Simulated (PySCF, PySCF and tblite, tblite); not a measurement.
**C₅H₉FO₃: a path driven as rotation about a bond, and NMR exchange**

Aim: the barrier and rate of rotation about a bond in C₅H₉FO₃ (`CO[C@@H](OC=O)[C@@H](C)F`), and what it does to NMR lines.

Computed with tblite 0.8.0 (tight binding) and PySCF 2.14.0 (DFT, with response routines of our own); each step states its level. Atoms count from 0 throughout.

## 1. The molecule as given

18 atoms, charge 0, multiplicity 1; geometry from: force field or distance geometry start.

Bonds of the start (Å): C0–H10 1.09, C0–H11 1.08, C0–H9 1.09, C0–O1 1.44, C2–C6 1.55, C2–H12 1.10, C2–O3 1.45, C4–H13 1.11, C4–O5 1.21, C6–C7 1.52, C6–F8 1.36, C6–H14 1.09, C7–H15 1.10, C7–H16 1.09, C7–H17 1.10, O1–C2 1.42, O3–C4 1.35.

## 2. GFN2-xTB relaxation, start minimum

What the job is given:

```
{"job": {"xc": "GFN2-xTB", "basis": "xTB", "kind": "relax"}, "charge": 0, "multiplicity": 1}
C      1.726000    -1.557800     0.681900
O      0.412100    -1.318200     0.148500
C      0.159300     0.075300    -0.003100
O      0.915800     0.590400    -1.121500
C      1.375300     1.844500    -0.957200
O      1.278500     2.550600     0.023400
C     -1.342400     0.262500    -0.339300
C     -2.252200    -0.314700     0.734200
F     -1.619200     1.587900    -0.444800
H      1.847800    -2.635000     0.802800
H      1.822600    -1.086800     1.663400
H      2.481800    -1.185200     0.000700
H      0.378800     0.598900     0.942300
H      1.888600     2.150400    -1.895500
H     -1.576800    -0.189100    -1.302200
H     -2.139800    -1.401100     0.837800
H     -2.060500     0.147700     1.705300
H     -3.304700    -0.114000     0.480900
```

The run is started by

```console
$ OMP_NUM_THREADS=1 python ens_run.py task.json out
```

This one command runs the whole study; its stages follow in the order run.

Output:

```text
step      E/eV     max force
  0    -876.74421    1.840
  1    -876.83021    1.801
  2    -876.85554    0.913
  3    -876.86987    0.299
  4    -876.87910    0.245
  5    -876.88557    0.225
  6    -876.88976    0.141
  7    -876.89235    0.105
  8    -876.89408    0.108
  9    -876.89516    0.101
 10    -876.89598    0.079
 11    -876.89668    0.063
 12    -876.89744    0.069
 13    -876.89843    0.080
 14    -876.89970    0.092
 15    -876.90113    0.098
 16    -876.90252    0.095
 17    -876.90382    0.098
 18    -876.90508    0.094
 19    -876.90627    0.069
 20    -876.90722    0.061
 21    -876.90786    0.065
 22    -876.90830    0.054
 23    -876.90867    0.037
 24    -876.90904    0.040
 25    -876.90944    0.049
 26    -876.90994    0.056
 27    -876.91051    0.055
 28    -876.91112    0.054
 29    -876.91172    0.055
 30    -876.91241    0.064
 31    -876.91331    0.075
 32    -876.91445    0.073
 33    -876.91570    0.083
 34    -876.91704    0.081
 35    -876.91857    0.094
 36    -876.92021    0.112
 37    -876.92126    0.157
 38    -876.92220    0.306
 39    -876.92340    0.120
 40    -876.92432    0.060
 41    -876.92582    0.075
 42    -876.92672    0.129
 43    -876.92728    0.053
 44    -876.92761    0.042
 45    -876.92804    0.041
 46    -876.92845    0.047
 47    -876.92892    0.055
 48    -876.92930    0.055
 49    -876.92968    0.046
 50    -876.93002    0.044
 51    -876.93039    0.045
 52    -876.93065    0.039
 53    -876.93090    0.037
 54    -876.93115    0.037
 55    -876.93145    0.044
 56    -876.93170    0.038
 57    -876.93193    0.055
 58    -876.93212    0.035
 59    -876.93236    0.042
 60    -876.93257    0.039
 61    -876.93274    0.039
 62    -876.93290    0.041
 63    -876.93310    0.042
 64    -876.93334    0.044
 65    -876.93359    0.038
 66    -876.93379    0.038
 67    -876.93398    0.043
 68    -876.93417    0.050
 69    -876.93438    0.046
 70    -876.93458    0.052
 71    -876.93475    0.030
 72    -876.93490    0.037
 73    -876.93504    0.033
 74    -876.93515    0.021
 75    -876.93522    0.021
 76    -876.93531    0.022
 77    -876.93540    0.021
 78    -876.93547    0.018
 79    -876.93552    0.017
 80    -876.93556    0.014
 81    -876.93559    0.013
 82    -876.93563    0.013
 83    -876.93566    0.015
 84    -876.93570    0.017
 85    -876.93577    0.022
 86    -876.93587    0.029
 87    -876.93601    0.032
 88    -876.93617    0.031
 89    -876.93637    0.040
 90    -876.93659    0.044
 91    -876.93677    0.034
 92    -876.93686    0.022
 93    -876.93691    0.017
 94    -876.93696    0.020
 95    -876.93703    0.021
 96    -876.93711    0.021
 97    -876.93718    0.020
 98    -876.93723    0.019
 99    -876.93729    0.022
100    -876.93734    0.020
101    -876.93738    0.016
102    -876.93742    0.014
103    -876.93745    0.013
104    -876.93748    0.016
105    -876.93751    0.018
106    -876.93753    0.015
107    -876.93756    0.016
108    -876.93761    0.021
109    -876.93770    0.028
110    -876.93783    0.025
111    -876.93795    0.020
112    -876.93803    0.020
113    -876.93809    0.020
114    -876.93812    0.012
115    -876.93813    0.011
116    -876.93814    0.007
117    -876.93815    0.006
118    -876.93815    0.005
119    -876.93816    0.003
120    -876.93816    0.002
```

Gain 0.194 eV; displacement 0.32 Å root mean square.

## 3. Relaxed scan, rotation

What the job is given:

```
{"job": {"xc": "GFN2-xTB", "basis": "xTB", "coordinate": [["t", [5, 4, 3, 2], 0.5], ["t", [13, 4, 3, 2], 0.5]], "kind": "drive"}, "charge": 0, "multiplicity": 1}
C      1.694072    -1.327703     0.642765
O      0.379976    -1.138599     0.145079
C      0.008159     0.181043    -0.021038
O      0.692900     0.772338    -1.137732
C      1.666208     1.636344    -0.890841
O      2.072389     1.981859     0.176680
C     -1.494633     0.224903    -0.329606
C     -2.320364    -0.444609     0.752889
F     -1.858436     1.550990    -0.434382
H      1.788638    -2.394797     0.828845
H      1.842980    -0.769969     1.572517
H      2.447167    -1.015521    -0.086595
H      0.238284     0.789081     0.871825
H      2.057884     1.997994    -1.856069
H     -1.666846    -0.223958    -1.314189
H     -2.027117    -1.486106     0.830932
H     -2.155045     0.051019     1.706422
H     -3.374976    -0.377992     0.500110
```

Output:

```text
point  coordinate     E/eV
  0    -74.400     -876.90666
  1    -59.900     -876.81518
  2    -45.200     -876.67521
  3    -30.200     -876.51591
  4    -14.800     -876.37719
  5      1.000     -876.30555
  6     16.700     -876.32271
  7     32.000     -876.40469
  8     47.100     -876.56187
  9     61.800     -876.65660
 10     76.400     -876.70157
 11     91.000     -876.70377
```

The highest point is number 5, 13.9 kcal/mol above the first.

## 4. Nudged elastic band, leg 1

Changed since step 3:

```diff
@@ -1,2 +1,2 @@
-{"job": {"xc": "GFN2-xTB", "basis": "xTB", "coordinate": [["t", [5, 4, 3, 2], 0.5], ["t", [13, 4, 3, 2], 0.5]], "kind": "drive"}, "charge": 0, "multiplicity": 1}
+{"job": {"xc": "GFN2-xTB", "basis": "xTB", "kind": "neb"}, "charge": 0, "multiplicity": 1}
 C      1.694072    -1.327703     0.642765
```

Output:

```text
image   E - E0 / eV
  0       0.0000
  1       0.2128
  2       0.6354
  3       0.3545
  4       0.2374
  5       0.2517
  6       0.2251
```

The highest point is number 2, 14.7 kcal/mol above the first.

## 5. Saddle search, leg 1

What the job is given:

```
{"job": {"xc": "GFN2-xTB", "basis": "xTB", "kind": "saddle"}, "charge": 0, "multiplicity": 1}
C      1.685087    -1.464585     0.681273
O      0.377154    -1.227833     0.180557
C      0.104751     0.092408    -0.081753
O      0.932948     0.548119    -1.160632
C      1.517410     1.768285    -1.070221
O      2.633783     1.938996    -0.702987
C     -1.372036     0.217413    -0.487430
C     -2.311898    -0.368281     0.548637
F     -1.635472     1.565758    -0.643278
H      1.743791    -2.534306     0.863267
H      1.846252    -0.915098     1.614911
H      2.441009    -1.167229    -0.048804
H      0.304161     0.729726     0.801528
H      0.854962     2.585100    -1.413700
H     -1.508456    -0.241600    -1.472447
H     -2.099401    -1.426093     0.660870
H     -2.173448     0.131615     1.504304
H     -3.340597    -0.232393     0.225906
```

Output:

```text
step      E/eV     max force
  0    -876.30274   0.0058
  1    -876.30343   0.1784
  2    -876.30326   0.0481
  3    -876.30298   0.0050
  4    -876.30324   0.0104
  5    -876.30345   0.0168
  6    -876.30365   0.0136
  7    -876.30390   0.0424
  8    -876.30376   0.0062
  9    -876.30390   0.0136
 10    -876.30405   0.0168
 11    -876.30420   0.0105
 12    -876.30442   0.0244
 13    -876.30464   0.0297
 14    -876.30487   0.0309
 15    -876.30509   0.0309
 16    -876.30530   0.0191
 17    -876.30556   0.0472
 18    -876.30541   0.0085
 19    -876.30557   0.0159
 20    -876.30571   0.0183
 21    -876.30584   0.0110
 22    -876.30600   0.0293
 23    -876.30591   0.0045
 24    -876.30600   0.0100
 25    -876.30609   0.0110
 26    -876.30616   0.0064
 27    -876.30625   0.0182
 28    -876.30632   0.0193
 29    -876.30637   0.0209
 30    -876.30639   0.0185
 31    -876.30641   0.0057
 32    -876.30641   0.0024
lowest wavenumbers (cm-1): -210.9 21.3 58.3 106.5 159.1 169.9
```

Point group C1; 1 imaginary mode, 211i cm⁻¹, carried by O5, H13, O3, C4. Steps downhill from it reached both ends.

## 6. Shieldings, start: BHandHLYP/pcSseg-1

What the job is given:

```
{"job": {"kind": "nmr", "xc": "BHandHLYP", "basis": "pcSseg-1", "pop": false}, "charge": 0, "multiplicity": 1}
C      1.694072    -1.327703     0.642765
O      0.379976    -1.138599     0.145079
C      0.008159     0.181043    -0.021038
O      0.692900     0.772338    -1.137732
C      1.666208     1.636344    -0.890841
O      2.072389     1.981859     0.176680
C     -1.494633     0.224903    -0.329606
C     -2.320364    -0.444609     0.752889
F     -1.858436     1.550990    -0.434382
H      1.788638    -2.394797     0.828845
H      1.842980    -0.769969     1.572517
H      2.447167    -1.015521    -0.086595
H      0.238284     0.789081     0.871825
H      2.057884     1.997994    -1.856069
H     -1.666846    -0.223958    -1.314189
H     -2.027117    -1.486106     0.830932
H     -2.155045     0.051019     1.706422
H     -3.374976    -0.377992     0.500110
```

Output:

```text
coarse grid: 15360 points
cycle   1  E = -520.8463930669  dE =  1.567e+00  |g| = 1.078e+00  |ddm| = 3.557e+00
cycle   2  E = -520.7442957289  dE =  1.021e-01  |g| = 1.360e+00  |ddm| = 1.318e+00
cycle   3  E = -521.0558235098  dE = -3.115e-01  |g| = 1.781e-01  |ddm| = 8.059e-01
cycle   4  E = -521.0604612515  dE = -4.638e-03  |g| = 8.479e-02  |ddm| = 1.418e-01
cycle   5  E = -521.0616676383  dE = -1.206e-03  |g| = 9.568e-03  |ddm| = 4.771e-02
cycle   6  E = -521.0616878093  dE = -2.017e-05  |g| = 3.699e-03  |ddm| = 1.008e-02
cycle   7  E = -521.0616912730  dE = -3.464e-06  |g| = 1.084e-03  |ddm| = 3.533e-03
final grid: 149616 points
cycle   8  E = -521.1312470530  dE = -2.423e-05  |g| = 4.274e-03  |ddm| = 1.440e-02
cycle   9  E = -521.1312473281  dE = -2.751e-07  |g| = 4.385e-03  |ddm| = 5.087e-03
cycle  10  E = -521.1312506858  dE = -3.358e-06  |g| = 4.617e-04  |ddm| = 2.448e-03
cycle  11  E = -521.1312507196  dE = -3.384e-08  |g| = 2.294e-04  |ddm| = 3.790e-04
cycle  12  E = -521.1312507286  dE = -9.001e-09  |g| = 8.768e-05  |ddm| = 1.951e-04
cycle  13  E = -521.1312507302  dE = -1.566e-09  |g| = 2.007e-05  |ddm| = 6.084e-05
cycle  14  E = -521.1312507303  dE = -1.080e-10  |g| = 7.053e-06  |ddm| = 2.408e-05
converged SCF energy = -521.1312507303

GIAO shielding tensors (ppm)
atom      isotropic    diamagn.    paramagn.     s11        s22        s33       span
  0 C      127.848     243.814    -115.966     94.932    109.190    179.423     84.492
  1 O      280.869     400.568    -119.699    218.278    298.329    325.998    107.720
  2 C       87.355     247.390    -160.035     61.773     84.721    115.572     53.799
  3 O       99.628     403.672    -304.043    -54.726    154.956    198.655    253.381
  4 C       16.764     244.524    -227.760    -92.795     65.675     77.412    170.208
  5 O     -102.270     403.420    -505.690   -400.198   -219.532    312.921    713.120
  6 C       95.487     242.723    -147.236     63.533     83.648    139.280     75.747
  7 C      167.051     248.028     -80.978    151.947    164.617    184.589     32.642
  8 F      403.399     474.599     -71.200    390.854    398.451    420.892     30.037
  9 H       28.039      28.987      -0.948     23.747     25.705     34.666     10.919
 10 H       28.412      30.421      -2.010     25.306     25.723     34.206      8.899
 11 H       28.303      30.378      -2.075     24.298     26.730     33.882      9.584
 12 H       25.919      34.950      -9.032     23.568     26.539     27.648      4.080
 13 H       23.630      26.282      -2.652     19.227     23.786     27.877      8.650
 14 H       27.264      30.921      -3.657     25.787     26.630     29.376      3.589
 15 H       30.416      30.612      -0.196     25.285     30.251     35.711     10.426
 16 H       30.568      30.404       0.163     26.829     29.136     35.737      8.908
 17 H       30.233      27.811       2.422     26.151     27.507     37.040     10.889
```

Run time: 30 s. Hardware: 1 thread of Arm Neoverse V2, shared host; peak memory 0.92 GiB.

This run: HOMO -9.79 eV, LUMO 1.27 eV; dipole 2.29 D.

## 7. Shieldings, saddle of leg 1: BHandHLYP/pcSseg-1

What the job is given:

```
{"job": {"kind": "nmr", "xc": "BHandHLYP", "basis": "pcSseg-1", "pop": false}, "charge": 0, "multiplicity": 1}
C      1.655159    -1.585699     0.723132
O      0.386708    -1.263864     0.171200
C      0.181084     0.077423    -0.032608
O      1.081290     0.526451    -1.053609
C      1.370989     1.848413    -1.157454
O      2.360451     2.335552    -0.717455
C     -1.281926     0.275204    -0.463306
C     -2.258486    -0.329323     0.527631
F     -1.509387     1.636119    -0.558828
H      1.663879    -2.666962     0.832655
H      1.782128    -1.108223     1.700369
H      2.460187    -1.270291     0.056741
H      0.384324     0.666634     0.883907
H      0.618872     2.413535    -1.737534
H     -1.415940    -0.134074    -1.470806
H     -2.084096    -1.398025     0.590979
H     -2.118910     0.118826     1.508475
H     -3.276324    -0.141696     0.196511
```

Output:

```text
coarse grid: 15360 points
cycle   1  E = -520.8156810784  dE =  1.546e+00  |g| = 1.106e+00  |ddm| = 3.560e+00
cycle   2  E = -520.6830879301  dE =  1.326e-01  |g| = 1.447e+00  |ddm| = 1.384e+00
cycle   3  E = -521.0393720771  dE = -3.563e-01  |g| = 1.660e-01  |ddm| = 8.557e-01
cycle   4  E = -521.0432665454  dE = -3.894e-03  |g| = 8.801e-02  |ddm| = 1.397e-01
cycle   5  E = -521.0445691166  dE = -1.303e-03  |g| = 9.845e-03  |ddm| = 5.180e-02
cycle   6  E = -521.0445920364  dE = -2.292e-05  |g| = 4.098e-03  |ddm| = 1.093e-02
cycle   7  E = -521.0445964116  dE = -4.375e-06  |g| = 1.298e-03  |ddm| = 4.124e-03
final grid: 149616 points
cycle   8  E = -521.1147057607  dE = -2.347e-05  |g| = 4.474e-03  |ddm| = 1.428e-02
cycle   9  E = -521.1147054578  dE =  3.029e-07  |g| = 4.962e-03  |ddm| = 5.453e-03
cycle  10  E = -521.1147097163  dE = -4.258e-06  |g| = 5.658e-04  |ddm| = 2.704e-03
cycle  11  E = -521.1147097707  dE = -5.440e-08  |g| = 2.584e-04  |ddm| = 4.279e-04
cycle  12  E = -521.1147097821  dE = -1.139e-08  |g| = 8.591e-05  |ddm| = 2.246e-04
cycle  13  E = -521.1147097835  dE = -1.465e-09  |g| = 1.804e-05  |ddm| = 5.988e-05
cycle  14  E = -521.1147097836  dE = -9.265e-11  |g| = 7.061e-06  |ddm| = 2.307e-05
converged SCF energy = -521.1147097836

GIAO shielding tensors (ppm)
atom      isotropic    diamagn.    paramagn.     s11        s22        s33       span
  0 C      128.606     243.399    -114.793     94.203    109.085    182.529     88.326
  1 O      282.200     400.214    -118.014    225.411    298.897    322.290     96.879
  2 C       78.326     245.204    -166.878     59.942     83.443     91.593     31.651
  3 O      135.647     405.887    -270.240     -0.038    169.381    237.599    237.637
  4 C       14.069     245.565    -231.496   -105.188     70.077     77.318    182.506
  5 O     -218.891     397.730    -616.621   -599.334   -343.639    286.299    885.633
  6 C       90.637     244.965    -154.328     59.226     80.278    132.408     73.182
  7 C      167.398     247.699     -80.301    151.211    166.682    184.300     33.089
  8 F      401.089     475.964     -74.875    377.755    404.140    421.372     43.617
  9 H       28.020      28.736      -0.716     23.740     25.799     34.522     10.781
 10 H       28.637      30.097      -1.461     24.957     26.159     34.794      9.836
 11 H       27.622      29.883      -2.261     23.108     26.408     33.351     10.243
 12 H       27.464      34.423      -6.959     25.928     27.246     29.217      3.289
 13 H       23.426      27.755      -4.329     18.856     25.487     25.936      7.080
 14 H       27.034      31.252      -4.218     25.432     26.883     28.788      3.356
 15 H       30.345      30.445      -0.100     25.048     30.215     35.772     10.724
 16 H       30.634      30.531       0.103     27.043     29.035     35.825      8.782
 17 H       30.263      27.960       2.303     26.164     27.590     37.034     10.869
```

Wall time 30 s (1 thread of Arm Neoverse V2, shared host); peak memory 0.89 GiB.

In short: HOMO -9.90 eV, LUMO 0.78 eV; dipole 2.93 D.

## 8. Shieldings, end: BHandHLYP/pcSseg-1

What the job is given:

```
{"job": {"kind": "nmr", "xc": "BHandHLYP", "basis": "pcSseg-1", "pop": false}, "charge": 0, "multiplicity": 1}
C      1.657890    -1.433334     0.914369
O      0.371802    -1.208612     0.359038
C      0.111733     0.103443     0.034603
O      0.969564     0.524373    -1.018883
C      1.523193     1.733752    -0.989090
O      2.221361     2.151952    -1.853628
C     -1.348948     0.212105    -0.436184
C     -2.327566    -0.371454     0.564413
F     -1.610555     1.556520    -0.612430
H      1.695927    -2.493942     1.148372
H      1.793360    -0.845078     1.828673
H      2.445780    -1.184325     0.199562
H      0.267679     0.780591     0.901769
H      1.271177     2.306905    -0.069112
H     -1.440131    -0.256453    -1.421960
H     -2.113784    -1.426841     0.695305
H     -2.233845     0.137894     1.520515
H     -3.341961    -0.244682     0.196414
```

Output:

```text
coarse grid: 15360 points
cycle   1  E = -520.8265671888  dE =  1.594e+00  |g| = 1.105e+00  |ddm| = 3.556e+00
cycle   2  E = -520.6792245845  dE =  1.473e-01  |g| = 1.468e+00  |ddm| = 1.472e+00
cycle   3  E = -521.0492714264  dE = -3.700e-01  |g| = 1.819e-01  |ddm| = 9.155e-01
cycle   4  E = -521.0540486850  dE = -4.777e-03  |g| = 8.912e-02  |ddm| = 1.430e-01
cycle   5  E = -521.0553674131  dE = -1.319e-03  |g| = 1.007e-02  |ddm| = 5.013e-02
cycle   6  E = -521.0553898094  dE = -2.240e-05  |g| = 4.576e-03  |ddm| = 1.076e-02
cycle   7  E = -521.0553946629  dE = -4.853e-06  |g| = 1.414e-03  |ddm| = 4.069e-03
final grid: 149616 points
cycle   8  E = -521.1252069416  dE = -2.501e-05  |g| = 4.139e-03  |ddm| = 1.422e-02
cycle   9  E = -521.1252068557  dE =  8.588e-08  |g| = 4.490e-03  |ddm| = 5.085e-03
cycle  10  E = -521.1252103868  dE = -3.531e-06  |g| = 5.652e-04  |ddm| = 2.559e-03
cycle  11  E = -521.1252104410  dE = -5.420e-08  |g| = 2.702e-04  |ddm| = 4.407e-04
cycle  12  E = -521.1252104539  dE = -1.287e-08  |g| = 8.717e-05  |ddm| = 2.249e-04
cycle  13  E = -521.1252104555  dE = -1.622e-09  |g| = 2.175e-05  |ddm| = 6.735e-05
cycle  14  E = -521.1252104556  dE = -1.442e-10  |g| = 7.874e-06  |ddm| = 2.940e-05
converged SCF energy = -521.1252104556

GIAO shielding tensors (ppm)
atom      isotropic    diamagn.    paramagn.     s11        s22        s33       span
  0 C      129.669     243.263    -113.595     95.647    110.798    182.561     86.914
  1 O      285.264     399.687    -114.423    228.648    303.524    323.620     94.972
  2 C       79.749     245.208    -165.459     62.043     81.898     95.306     33.263
  3 O       99.484     404.803    -305.319    -75.402    170.016    203.838    279.239
  4 C       21.300     247.647    -226.348    -86.936     66.187     84.649    171.585
  5 O     -130.231     396.069    -526.300   -457.572   -230.373    297.252    754.825
  6 C       93.576     243.645    -150.069     62.830     83.250    134.646     71.816
  7 C      167.608     247.766     -80.158    152.465    166.217    184.141     31.676
  8 F      405.980     475.200     -69.220    389.159    407.018    421.764     32.605
  9 H       27.956      28.449      -0.493     23.730     25.590     34.548     10.818
 10 H       28.791      29.656      -0.865     25.077     26.323     34.975      9.898
 11 H       27.989      29.585      -1.596     23.406     26.734     33.828     10.422
 12 H       27.381      34.005      -6.624     26.484     27.204     28.453      1.969
 13 H       23.997      28.993      -4.996     20.788     25.123     26.081      5.293
 14 H       27.228      30.903      -3.675     25.874     26.449     29.360      3.486
 15 H       30.372      30.273       0.099     25.138     30.193     35.784     10.647
 16 H       30.671      30.241       0.429     27.056     29.061     35.895      8.838
 17 H       30.225      27.703       2.523     26.141     27.488     37.047     10.906
```

It took 29 s on 1 thread of Arm Neoverse V2, shared host; peak memory 0.88 GiB.

In short: HOMO -9.80 eV, LUMO 1.33 eV; dipole 4.79 D.

(Continued in part 2 of 2.)
